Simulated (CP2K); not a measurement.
# CH4BFOZn (SMILES CB[O][Zn][F]): GFN2-xTB

What is the vertical electron affinity of CH4BFOZn at GFN2-xTB? 

Program for the calculation: CP2K 2026.2.

2 further runs of the same task are left out: 2 set aside as unsound or not needed.

## 1. The structure to begin with

CH4BFOZn: 9 atoms, total charge 0, spin state singlet. SMILES: `CB[O][Zn][F]`. The shape comes from GFN2-xTB, which is rough for such elements, and wasn't checked as a minimum. This is one conformer, not always the lowest.

Bond lengths: C1–B2 1.602 Å, B2–O3 1.308 Å, O3–Zn4 1.757 Å, Zn4–F5 1.715 Å, C1–H6 1.087 Å, C1–H7 1.084 Å, C1–H8 1.087 Å, B2–H9 1.179 Å. Some angles: C1–B2–O3 115.0°, B2–O3–Zn4 144.6°, O3–Zn4–F5 123.4°, C1–B2–H9 119.3°, O3–B2–H9 125.7°, B2–C1–H6 109.5°, B2–C1–H7 112.4°, B2–C1–H8 109.4°, H6–C1–H7 108.9°, H6–C1–H8 107.7°.

## 2. Energy and gradient at GFN2-xTB

Contents of qs.inp:

```
&GLOBAL
  PROJECT_NAME qs
  RUN_TYPE ENERGY_FORCE
  PRINT_LEVEL MEDIUM
&END GLOBAL

&FORCE_EVAL
  METHOD QUICKSTEP
  &DFT
    &QS
      METHOD XTB
      EPS_DEFAULT 1.0E-10
      &XTB
        GFN_TYPE TBLITE
        &TBLITE
          METHOD GFN2
        &END TBLITE
        CHECK_ATOMIC_CHARGES F
      &END XTB
    &END QS
    ! cluster boundary conditions
    &POISSON
      PERIODIC NONE
      POISSON_SOLVER ANALYTIC
    &END POISSON
    &SCF
      SCF_GUESS ATOMIC
      EPS_SCF 1.0E-07
      MAX_SCF 150
      ADDED_MOS 4
      &DIAGONALIZATION
        ALGORITHM STANDARD
      &END DIAGONALIZATION
      &MIXING
        METHOD DIRECT_P_MIXING
        ALPHA 0.4
      &END MIXING
      &SMEAR ON
        METHOD FERMI_DIRAC
        ELECTRONIC_TEMPERATURE [K] 300
      &END SMEAR
    &END SCF
    &PRINT
      &MOMENTS
        PERIODIC F
        REFERENCE COM
        MAX_MOMENT 1
      &END MOMENTS
      &MO ON
        ENERGIES T
        OCCUPATION_NUMBERS T
        NDIGITS 6
        &EACH
          QS_SCF 0
        &END EACH
        ADD_LAST NUMERIC
      &END MO
      &HIRSHFELD OFF
      &END HIRSHFELD
    &END PRINT
  &END DFT
  &SUBSYS
    ! vacuum box
    &CELL
      ABC 17.9 21.6 19.7
      PERIODIC NONE
    &END CELL
    &COORD
      C      8.714760     8.754495    10.243155
      B      9.349560    10.164235    10.663095
      O      9.186180    11.125355     9.791315
      Zn     9.516150    12.816225     9.445955
      F      9.018460    13.599105     8.004075
      H      7.989060     8.445825    10.991825
      H      8.225920     8.792725     9.276285
      H      9.497660     8.000895    10.210975
      H      9.910940    10.259495    11.695925
    &END COORD
  &END SUBSYS
  ! extra output
  &PRINT
    &FORCES ON
    &END FORCES
  &END PRINT
&END FORCE_EVAL
```

The run is started by

```console
$ OMP_NUM_THREADS=1 cp2k.psmp -i qs.inp > qs.out 2>&1
```

Standard output:

```text
CP2K| version string:                                       CP2K version 2026.2
[...]
 GLOBAL| Method name                                                        CP2K
[...]
 GLOBAL| Run type                                                   ENERGY_FORCE
[...]
                             - Atoms:                                          9
[...]
                             - Spherical basis functions:                     24
[...]
 Number of electrons:                                                         26
[...]
  *** SCF run converged in    26 steps ***
[...]
  Fermi energy:                                                -0.37461386416010
[...]
 TB_DIPOLE| Moment [Debye]          0.66929531      -2.16803198       2.58111796
 TB_DIPOLE| Derivative [a.u.]       0.00000000       0.00000000       0.00000000
[...]
 ENERGY| Total FORCE_EVAL ( QS ) energy [hartree]            -14.828188429827946
 FORCES| Atomic forces [hartree/bohr]
 FORCES|   Atom     x               y               z               |f|
 FORCES|      1 -6.70274511E-05 -2.87042776E-04  2.74237139E-04   4.02606809E-04
 FORCES|      2  2.09846476E-05  5.16994051E-06  9.81850441E-06   2.37378758E-05
 FORCES|      3  7.44610072E-06 -1.43344501E-04  4.12557886E-05   1.49349023E-04
 FORCES|      4  3.20338930E-05  2.69796276E-05  5.62493012E-05   7.01288421E-05
 FORCES|      5 -2.55059421E-05  5.06054089E-05 -5.27083332E-05   7.73926927E-05
 FORCES|      6  5.26754659E-04  1.26768964E-04 -4.31868596E-04   6.92857363E-04
 FORCES|      7 -4.47057142E-05 -7.98129092E-05 -2.67331371E-07   9.14809971E-05
 FORCES|      8 -4.19512963E-04  2.89407246E-04  1.16112134E-04   5.22713792E-04
 FORCES|      9 -3.04672297E-05  1.12689988E-05 -1.28286061E-05   3.49258580E-05
 FORCES| Sum     1.22738462E-16  2.99409206E-17 -1.11903217E-16
 FORCES| Total atomic force                                       1.68770610E-16
[...]
```

Wall time 0.89 s (1 thread of Intel Xeon 6975P-C (Granite Rapids), shared host); peak memory 0.19 GiB.

## 3. The doublet anion at the same level

Contents of molecule.inp:

```
&GLOBAL
  PROJECT_NAME molecule
  RUN_TYPE ENERGY_FORCE
  PRINT_LEVEL MEDIUM
&END GLOBAL
&FORCE_EVAL
  METHOD Quickstep
  &DFT
    CHARGE -1
    MULTIPLICITY 2
    UKS T
    &QS
      METHOD XTB
      EPS_DEFAULT 1.0E-10
      &XTB
        GFN_TYPE TBLITE
        &TBLITE
          METHOD GFN2
        &END TBLITE
        CHECK_ATOMIC_CHARGES F
      &END XTB
    &END QS
    &POISSON
      PERIODIC NONE
      POISSON_SOLVER ANALYTIC
    &END POISSON
    &SCF
      SCF_GUESS ATOMIC
      EPS_SCF 1.0E-07
      MAX_SCF 150
      ADDED_MOS 4
      &DIAGONALIZATION
        ALGORITHM STANDARD
      &END DIAGONALIZATION
      &MIXING
        METHOD DIRECT_P_MIXING
        ALPHA 0.4
      &END MIXING
      &SMEAR ON
        METHOD FERMI_DIRAC
        ELECTRONIC_TEMPERATURE [K] 300
      &END SMEAR
    &END SCF
    &PRINT
      &MOMENTS
        PERIODIC F
        REFERENCE COM
        MAX_MOMENT 1
      &END MOMENTS
      &MO ON
        ENERGIES T
        OCCUPATION_NUMBERS T
        NDIGITS 6
        &EACH
          QS_SCF 0
        &END EACH
        ADD_LAST NUMERIC
      &END MO
      &HIRSHFELD OFF
      &END HIRSHFELD
    &END PRINT
  &END DFT
  &SUBSYS
    &CELL
      ABC 17.9 21.6 19.7
      PERIODIC NONE
    &END CELL
    &COORD
      C      8.714760     8.754495    10.243155
      B      9.349560    10.164235    10.663095
      O      9.186180    11.125355     9.791315
      Zn     9.516150    12.816225     9.445955
      F      9.018460    13.599105     8.004075
      H      7.989060     8.445825    10.991825
      H      8.225920     8.792725     9.276285
      H      9.497660     8.000895    10.210975
      H      9.910940    10.259495    11.695925
    &END COORD
  &END SUBSYS
  &PRINT
    &FORCES ON
    &END FORCES
  &END PRINT
&END FORCE_EVAL
```

The run is started by

```console
$ OMP_NUM_THREADS=1 cp2k.psmp -i molecule.inp > molecule.out 2>&1
```

Standard output:

```text
CP2K| version string:                                       CP2K version 2026.2
[...]
 GLOBAL| Method name                                                        CP2K
[...]
 GLOBAL| Run type                                                   ENERGY_FORCE
[...]
                             - Atoms:                                          9
[...]
                             - Spherical basis functions:                     24
[...]
 Number of electrons:                                                         14
[...]
  *** SCF run converged in    24 steps ***
[...]
  Fermi energy:                                                -0.05536586785313
[...]
 TB_DIPOLE| Moment [Debye]          1.27991465       0.87753630       2.01213918
 TB_DIPOLE| Derivative [a.u.]       0.00000000       0.00000000       0.00000000
[...]
 ENERGY| Total FORCE_EVAL ( QS ) energy [hartree]            -15.035865245263286
 FORCES| Atomic forces [hartree/bohr]
 FORCES|   Atom     x               y               z               |f|
 FORCES|      1  9.75441458E-04 -1.06431284E-02  8.24298723E-03   1.34972037E-02
 FORCES|      2 -1.13237843E-02  1.87921101E-02 -3.28401595E-02   3.94949056E-02
 FORCES|      3 -3.44258299E-03 -4.34847248E-02  1.85036144E-02   4.73830815E-02
 FORCES|      4  3.02247923E-02  3.33709918E-02  3.99807554E-02   6.02131378E-02
 FORCES|      5 -1.75465959E-02  1.06237680E-02 -4.08421247E-02   4.57036828E-02
 FORCES|      6 -2.71014855E-03 -4.17209555E-03  2.27506558E-04   4.98026563E-03
 FORCES|      7 -4.65508518E-04 -2.14115545E-04 -7.26339967E-04   8.88883229E-04
 FORCES|      8 -2.55901181E-04 -4.99228321E-03 -9.82060239E-04   5.09439097E-03
 FORCES|      9  4.54428776E-03  7.19477505E-04  8.43582080E-03   9.60891626E-03
 FORCES| Sum     3.38271078E-17  8.67361738E-18  7.63278329E-17
 FORCES| Total atomic force                                       8.39371368E-17
[...]
```

It took 0.97 s on 1 thread of Intel Xeon 6975P-C (Granite Rapids), shared host; peak memory 0.19 GiB.

## 4. Summary of results

Level: GFN2-xTB.

```
                                                   quantity         value
                             singlet CH4BFOZn: total energy  -14.82819 Eh
singlet CH4BFOZn: dipole moment (from atomic charges alone)        3.44 D
                              singlet CH4BFOZn: HOMO energy     -11.28 eV
                              singlet CH4BFOZn: LUMO energy      -9.30 eV
                            singlet CH4BFOZn: HOMO–LUMO gap       1.98 eV
                 singlet CH4BFOZn: largest force on an atom    0.036 eV/Å
                                doublet anion: total energy  -15.03587 Eh
          doublet anion: HOMO energy (highest over α and β)      -1.75 eV
           doublet anion: LUMO energy (lowest over α and β)      -1.26 eV
                    doublet anion: largest force on an atom    3.096 eV/Å
          vertical electron affinity (to the doublet anion)      5.651 eV
```

In words: At fixed nuclei the extra electron is bound by 5.65 eV (130 kcal/mol). A minimal valence basis can't be trusted even for the sign of an electron affinity. xTB total energies overstate such differences by several eV unless an empirical shift is taken off; none is applied here. The dipole (singlet CH4BFOZn) comes from point charges on the atoms alone, without atomic dipoles, so it is partial.
